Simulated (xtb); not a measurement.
# C3H4BNS (SMILES CB1N=C=CS1): a chain of runs, part 3 of 3

xtb 6.7.1 later snapshot.

### Step 4. C5H10BNSSi: a structure relaxation at GFN2-xTB (ALPB thf) (run 3)

The input, struc.tmol:

```
$coord
     -1.818521244250     -2.155383823226      1.919243646692  c
     -0.193923694909     -0.458976681149      0.142145199094  b
      1.227906241259     -1.370202618444     -2.064487996631  n
      2.013843336491      0.764620984546     -2.566588227944  c
      2.179572317621      3.199911041351     -2.132518137118  c
      0.172494200656      3.015851716813      0.582640358745  s
     -0.654638924093     -3.632771707458      2.776423416823  h
     -3.308003375680     -3.109695516162      0.850036605379  h
     -2.705369714537     -1.071058972915      3.435181943867  h
      3.086640857441      4.817705576643     -2.942076808907  h
     -6.222924820176      3.751654377958     -0.747896908343  c
     -6.439109488834      2.483081230497      1.411115189042  c
     -6.699721618681      4.054105044205      4.543128370735  si
     -6.186642078584      5.804274894527     -0.794195198396  h
     -6.072653798746      2.804637027863     -2.563526871622  h
     -6.463694825715      0.426700158940      1.328874308098  h
     -9.107081523364      3.352846576617      5.817276210264  h
     -6.618066552836      6.838994434066      4.178014386196  h
     -4.590352626590      3.274630812319      6.232411245322  h
$end
```

Command:

```sh
$ xtb struc.tmol --alpb thf --opt tight --gfn 2 --uhf 0 > struc.out 2> xtb.err
```

Log:

```text
* xtb version 6.7.1
   ID    Z sym.   atoms
    1    6 c      1, 4, 5, 11, 12
    2    5 b      2
    3    7 n      3
    4   16 s      6
    5    1 h      7-10, 14-19
    6   14 si     13

           -------------------------------------------------
          |                Calculation Setup                |
           -------------------------------------------------

          program call               : xtb struc.tmol --alpb thf --opt tight --gfn 2 --uhf 0
          coordinate file            : struc.tmol
          omp threads                :                     1

molecular fragmentation (1/2 indicates fragments):
1111111111222222222
# atoms in fragment 1/2:    10     9
 fragment masses (1/2) :       96.95       58.15
CMA distance (Bohr)    :   8.064
constraining FC (au)   :  0.0500

           -------------------------------------------------
          |                 G F N 2 - x T B                 |
           -------------------------------------------------

      * Hamiltonian:
        H0-scaling (s, p, d)           1.850000    2.230000    2.230000
        zeta-weighting                 0.500000
      * Dispersion:
        s8                             2.700000
        a1                             0.520000
        a2                             5.000000
        s9                             5.000000
      * Repulsion:
        kExp                           1.500000    1.000000
        rExp                           1.000000
      * Coulomb:
        alpha                          2.000000
        third order                    shell-resolved
        anisotropic                    true
        a3                             3.000000
        a5                             4.000000
        cn-shift                       1.200000
        cn-exp                         4.000000
        max-rad                        5.000000

      * Solvation model:               ALPB
        Solvent                        thf
        Parameter file                 internal GFN2-xTB/ALPB
        Dielectric constant                7.6000E+00
        Reference state                gsolv [1 M gas/solution]
        Free energy shift                  5.3248E-03 Eh       3.3414E+00 kcal/mol
        Temperature                        2.9815E+02 K
        Density                            8.8300E-01 kg/L
        Solvent mass                       7.2106E+01 g/mol
        Interaction kernel             P16
        Born radius scaling (c1)           1.7311E+00
        Born radii integrator          GBOBC
        Born offset                        0.0000E+00 a0       0.0000E+00 AA
        H-bond correction              true
        Ion screening                  false
        Surface tension                    1.0000E-05 Eh       1.5569E+01 dyn/cm
        Grid points                               230 per atom

          ...................................................
          :                      SETUP                      :
          :.................................................:
          :  # basis functions                  58          :
          :  # atomic orbitals                  56          :
          :  # shells                           30          :
          :  # electrons                        48          :
          :  max. iterations                   250          :
          :  Hamiltonian                  GFN2-xTB          :
          :  restarted?                      false          :
          :  GBSA solvation                   true          :
          :  PC potential                    false          :
          :  electronic temp.          300.0000000     K    :
          :  accuracy                    1.0000000          :
          :  -> integral cutoff          0.2500000E+02      :
          :  -> integral neglect         0.1000000E-07      :
          :  -> SCF convergence          0.1000000E-05 Eh   :
          :  -> wf. convergence          0.1000000E-03 e    :
          :  Broyden damping             0.4000000          :
          :  net charge                          0          :
          :  unpaired electrons                  0          :
          ...................................................

 iter      E             dE          RMSdq      gap      omega  full diag
   1    -24.8961747 -0.248962E+02  0.693E+00    2.41       0.0  T
   2    -24.9465821 -0.504074E-01  0.538E+00    2.55       1.0  T
   3    -25.0603391 -0.113757E+00  0.302E+00    2.29       1.0  T
[... 11 lines of this table left out ...]
  15    -25.1869708 -0.429182E-08  0.173E-04    2.16     132.6  T

   *** convergence criteria satisfied after 15 iterations ***

         #    Occupation            Energy/Eh            Energy/eV
      -------------------------------------------------------------
         1        2.0000           -0.7227588             -19.6673
       ...           ...                  ...                  ...
        18        2.0000           -0.4329696             -11.7817
        19        2.0000           -0.4259704             -11.5912
        20        2.0000           -0.4141946             -11.2708
[... 8 lines of this table left out ...]
        29                         -0.1773643              -4.8263
       ...                                ...                  ...
        56                          0.9398412              25.5744
      -------------------------------------------------------------
                  HL-Gap            0.0792851 Eh            2.1575 eV
             Fermi-level           -0.3277362 Eh           -8.9182 eV

[... 51 lines left out ...]
          :   energy convergence         0.1000000E-05 Eh   :
[... 27 lines left out ...]
 * total energy  :   -24.8267797 Eh     change       -0.2065796E-09 Eh
[... 33 lines left out ...]
 * total energy  :   -24.8307300 Eh     change       -0.1405867E-02 Eh
[... 33 lines left out ...]
 * total energy  :   -24.8315629 Eh     change       -0.3664204E-03 Eh
[... 33 lines left out ...]
 * total energy  :   -24.8317540 Eh     change       -0.6246735E-04 Eh
[... 35 lines left out ...]
 * total energy  :   -24.8318574 Eh     change       -0.4839228E-04 Eh
[... 35 lines left out ...]
 * total energy  :   -24.8319238 Eh     change       -0.2976894E-04 Eh
[... 33 lines left out ...]
 * total energy  :   -24.8320089 Eh     change       -0.5201032E-04 Eh
[... 35 lines left out ...]
 * total energy  :   -24.8321037 Eh     change       -0.3910530E-04 Eh
[... 33 lines left out ...]
 * total energy  :   -24.8321543 Eh     change       -0.2475289E-04 Eh
[... 35 lines left out ...]
 * total energy  :   -24.8322291 Eh     change       -0.4411091E-04 Eh
[... 44 lines left out ...]
 * total energy  :   -24.8323096 Eh     change       -0.5591390E-04 Eh
[... 37 lines left out ...]
 * total energy  :   -24.8323563 Eh     change       -0.1373886E-04 Eh
[... 35 lines left out ...]
 * total energy  :   -24.8323822 Eh     change       -0.1326564E-04 Eh
[... 35 lines left out ...]
 * total energy  :   -24.8324221 Eh     change       -0.1721708E-04 Eh
[... 35 lines left out ...]
 * total energy  :   -24.8325328 Eh     change       -0.7219868E-04 Eh
[... 33 lines left out ...]
 * total energy  :   -24.8327145 Eh     change       -0.7734448E-04 Eh
[... 33 lines left out ...]
 * total energy  :   -24.8328691 Eh     change       -0.5909378E-04 Eh
[... 35 lines left out ...]
 * total energy  :   -24.8329982 Eh     change       -0.6105407E-04 Eh
[... 33 lines left out ...]
 * total energy  :   -24.8331245 Eh     change       -0.5579342E-04 Eh
[... 33 lines left out ...]
 * total energy  :   -24.8331999 Eh     change       -0.1354365E-04 Eh
[... 35 lines left out ...]
 * total energy  :   -24.8332478 Eh     change       -0.1359200E-04 Eh
[... 48 lines left out ...]
 * total energy  :   -24.8332735 Eh     change       -0.8122664E-05 Eh
[... 37 lines left out ...]
 * total energy  :   -24.8332934 Eh     change       -0.6918082E-05 Eh
[... 35 lines left out ...]
 * total energy  :   -24.8333121 Eh     change       -0.1052404E-04 Eh
[... 36 lines left out ...]
 * total energy  :   -24.8333341 Eh     change       -0.1415458E-04 Eh
[... 36 lines left out ...]
 * total energy  :   -24.8333593 Eh     change       -0.1046160E-04 Eh
[... 35 lines left out ...]
 * total energy  :   -24.8333732 Eh     change       -0.5726858E-05 Eh
[... 35 lines left out ...]
 * total energy  :   -24.8333803 Eh     change       -0.3418650E-05 Eh
[... 35 lines left out ...]
 * total energy  :   -24.8333897 Eh     change       -0.5516654E-05 Eh
[... 36 lines left out ...]
 * total energy  :   -24.8334058 Eh     change       -0.8004974E-05 Eh
[... 36 lines left out ...]
 * total energy  :   -24.8334222 Eh     change       -0.8743166E-05 Eh
[... 37 lines left out ...]
 * total energy  :   -24.8334225 Eh     change        0.3381057E-05 Eh
[... 35 lines left out ...]
 * total energy  :   -24.8334305 Eh     change       -0.7955981E-06 Eh
[... 7 lines left out ...]
 total energy gain   :        -0.0066508 Eh       -4.1734 kcal/mol
[... 68 lines left out ...]
          |                Final Singlepoint                |
[... 19 lines left out ...]
          :  -> wf. convergence          0.1000000E-03 e    :
[... 39 lines left out ...]
         :: total energy             -24.833430529773 Eh    ::
[... 19 lines left out ...]
           -------------------------------------------------
          |                Property Printout                |
           -------------------------------------------------

    * Orbital Energies and Occupations

         #    Occupation            Energy/Eh            Energy/eV
      -------------------------------------------------------------
         1        2.0000           -0.7204446             -19.6043
       ...           ...                  ...                  ...
        12        2.0000           -0.4960172             -13.4973
        13        2.0000           -0.4809096             -13.0862
        14        2.0000           -0.4726758             -12.8622
[... 20 lines of this table left out ...]
        35                         -0.0402956              -1.0965
       ...                                ...                  ...
        56                          0.8967840              24.4027
      -------------------------------------------------------------
                  HL-Gap            0.0640920 Eh            1.7440 eV
             Fermi-level           -0.3389373 Eh           -9.2230 eV

     #   Z          covCN         q      C6AA      α(0)
     1   6          3.675    -0.204    24.799     7.135
     2   5          3.098     0.330    16.459     6.767
     3   7          1.777    -0.283    28.145     7.856
[... 15 lines of this table left out ...]
    19   1          0.918    -0.105     5.753     3.751

 Mol. C6AA /au·bohr⁶  :       5729.253948
 Mol. C8AA /au·bohr⁸  :     179076.021713
 Mol. α(0) /au        :        124.704145

Wiberg/Mayer (AO) data.
largest (>0.10) Wiberg bond orders for each atom

 ---------------------------------------------------------------------------
     #   Z sym  total        # sym  WBO       # sym  WBO       # sym  WBO
 ---------------------------------------------------------------------------
     1   6      3.988 --     2      1.025     8      0.978     9      0.963
                             7      0.961
     2   5      3.436 --     3      1.142     1      1.025     6      0.980
                             4      0.142
     3   7      3.219 --     4      1.768     2      1.142     5      0.157
                             6      0.105
     4   6      3.845 --     3      1.768     5      1.715     6      0.187
                             2      0.142
     5   6      3.898 --     4      1.715    10      0.961     6      0.951
                             3      0.157
     6  16      2.268 --     2      0.980     5      0.951     4      0.187
                             3      0.105
     7   1      0.995 --     1      0.961
     8   1      0.996 --     1      0.978
     9   1      0.996 --     1      0.963
    10   1      0.992 --     5      0.961
    11   6      3.992 --    12      1.994    14      0.980    15      0.974
    12   6      3.970 --    11      1.994    16      0.973    13      0.916
    13  14      3.651 --    12      0.916    18      0.895    19      0.894
                            17      0.891
    14   1      0.999 --    11      0.980
    15   1      0.999 --    11      0.974
    16   1      0.999 --    12      0.973
    17   1      0.986 --    13      0.891
    18   1      0.987 --    13      0.895
    19   1      0.989 --    13      0.894
 ---------------------------------------------------------------------------

Topologies differ in total number of bonds
Writing topology from bond orders to xtbtopo.mol

molecular dipole:
                 x           y           z       tot (Debye)
 q only:        0.002      -0.171       0.213
   full:        0.033       0.073      -0.431       1.113
molecular quadrupole (traceless):
                xx          xy          yy          xz          yz          zz
 q only:       -1.501       0.717       1.684      -2.414      -3.881      -0.184
  q+dip:       -2.724       1.346       3.939      -1.213      -8.086      -1.215
   full:       -1.764       0.371       2.261      -1.341      -8.149      -0.497

           -------------------------------------------------
          |                Geometry Summary                 |
           -------------------------------------------------

      molecular mass/u    :      155.1011044
   center of mass at/Å    :       -1.2125023       1.0475898       0.4572338
  moments of inertia/u·Å² :        0.3432587E+03   0.6383788E+03   0.6916542E+03
rotational constants/cm⁻¹ :        0.4911058E-01   0.2640694E-01   0.2437292E-01

 * 17 selected distances

     #   Z          #   Z                                           value/Å
     1   6          2   5                                         1.5722190
     2   5          3   7                                         1.4137473
     3   7          4   6                                         1.2436092
     4   6          5   6                                         1.3019546
     2   5          6  16                                         1.9047040 (max)
     1   6          7   1                                         1.0882489
     1   6          8   1                                         1.0857991
     1   6          9   1                                         1.0883382
     5   6         10   1                                         1.0616483 (min)
    11   6         12   6                                         1.3241564
    12   6         13  14                                         1.8808490
    11   6         14   1                                         1.0786514
    11   6         15   1                                         1.0805736
    12   6         16   1                                         1.0843346
    13  14         17   1                                         1.4721115
    13  14         18   1                                         1.4660186
    13  14         19   1                                         1.4659590

 * 8 distinct bonds (by element types)

   Z      Z             #   av. dist./Å        max./Å        min./Å
   1 H    6 C           7     1.0810849     1.0883382     1.0616483
   5 B    6 C           1     1.5722190     1.5722190     1.5722190
   6 C    6 C           2     1.3130555     1.3241564     1.3019546
[... 4 lines of this table left out ...]
   5 B   16 S           1     1.9047040     1.9047040     1.9047040

optimized geometry written to: xtbopt.tmol

           -------------------------------------------------
          | TOTAL ENERGY              -24.833430529773 Eh   |
          | GRADIENT NORM               0.000261649929 Eh/α |
          | HOMO-LUMO GAP               1.744031798665 eV   |
           -------------------------------------------------

------------------------------------------------------------------------
------------------------------------------------------------------------
 total:
 * wall-time:     0 d,  0 h,  0 min,  0.639 sec
 *  cpu-time:     0 d,  0 h,  0 min,  0.639 sec
 * ratio c/w:     1.000 speedup
 SCF:
 * wall-time:     0 d,  0 h,  0 min,  0.013 sec
 *  cpu-time:     0 d,  0 h,  0 min,  0.013 sec
 * ratio c/w:     1.000 speedup
 ANC optimizer:
 * wall-time:     0 d,  0 h,  0 min,  0.618 sec
 *  cpu-time:     0 d,  0 h,  0 min,  0.618 sec
 * ratio c/w:     1.000 speedup
```

Standard error:

```text
normal termination of xtb
```

It took 0.65 s on 1 thread of Arm Neoverse V2, shared host.

Steps, from the record of the run:

```
step  energy from the first frame kept (eV)
   0                                 0.0000
   3                                -0.1202
   6                                -0.1354
   9                                -0.1392
  12                                -0.1423
  15                                -0.1456
  18                                -0.1483
  21                                -0.1514
  24                                -0.1525
  27                                -0.1546
  30                                -0.1615
  33                                -0.1676
  36                                -0.1726
  39                                -0.1756
  42                                -0.1767
  45                                -0.1775
  48                                -0.1784
  51                                -0.1793
  54                                -0.1796
  57                                -0.1801
  60                                -0.1807
  63                                -0.1810
  64                                -0.1810
```

After the run. Some bond lengths: C1–B2 1.572 Å, B2–N3 1.414 Å, N3–C4 1.244 Å, C4–C5 1.302 Å, B2–S6 1.905 Å, C5–S6 1.794 Å, C11–C12 1.324 Å, C12–Si13 1.881 Å, C1–H7 1.088 Å, C1–H8 1.086 Å, C1–H9 1.088 Å, C5–H10 1.062 Å, C11–H14 1.079 Å, C11–H15 1.081 Å, C12–H16 1.084 Å, Si13–H17 1.472 Å. Some angles: C1–B2–N3 127.0°, C1–B2–S6 123.1°, N3–B2–S6 109.9°, B2–N3–C4 98.7°, N3–C4–C5 145.6°, C4–C5–S6 95.8°, B2–S6–C5 90.0°, C11–C12–Si13 125.1°, B2–C1–H7 111.2°, B2–C1–H8 111.8°.

### Step 5. Summary of results

This closing draws on all 3 parts.

| quantity | value |
| --- | --- |
| run 1, GFN2-xTB: total energy at the end | -15.80283 Eh |
| run 1, GFN2-xTB: dipole moment | 0.89 D |
| run 1, GFN2-xTB: HOMO energy | -10.11 eV |
| run 1, GFN2-xTB: LUMO energy | -8.36 eV |
| run 1, GFN2-xTB: HOMO–LUMO gap | 1.74 eV |
| run 1, GFN2-xTB: dispersion energy | -17.49 kJ/mol |
| run 1, GFN2-xTB: solvent term in the energy | -27.1 kJ/mol |
| run 1, GFN2-xTB: mean polarisability (D4 model) | 68.5 bohr³ |
| C2H6Si: total energy at the end | -9.02466 Eh |
| C2H6Si: dipole moment | 0.48 D |
| C2H6Si: HOMO energy | -10.87 eV |
| C2H6Si: LUMO energy | -6.33 eV |
| C2H6Si: HOMO–LUMO gap | 4.54 eV |
| C2H6Si: dispersion energy | -11.56 kJ/mol |
| C2H6Si: solvent term in the energy | -11.8 kJ/mol |
| C2H6Si: mean polarisability (D4 model) | 56.3 bohr³ |
| C5H10BNSSi: total energy at the end | -24.83343 Eh |
| C5H10BNSSi: dipole moment | 1.11 D |
| C5H10BNSSi: HOMO energy | -10.10 eV |
| C5H10BNSSi: LUMO energy | -8.35 eV |
| C5H10BNSSi: HOMO–LUMO gap | 1.74 eV |
| C5H10BNSSi: dispersion energy | -45.96 kJ/mol |
| C5H10BNSSi: solvent term in the energy | -37.1 kJ/mol |
| C5H10BNSSi: mean polarisability (D4 model) | 124.7 bohr³ |

The optimisation (run 1, GFN2-xTB) took 10 steps and changed the energy by -0.085 eV. The optimisation (C2H6Si) took 6 steps and changed the energy by -0.023 eV. Mulliken charges (C2H6Si) run from -0.13 on C2 to +0.46 on Si3. The optimisation (C5H10BNSSi) took 65 steps and changed the energy by -0.181 eV.
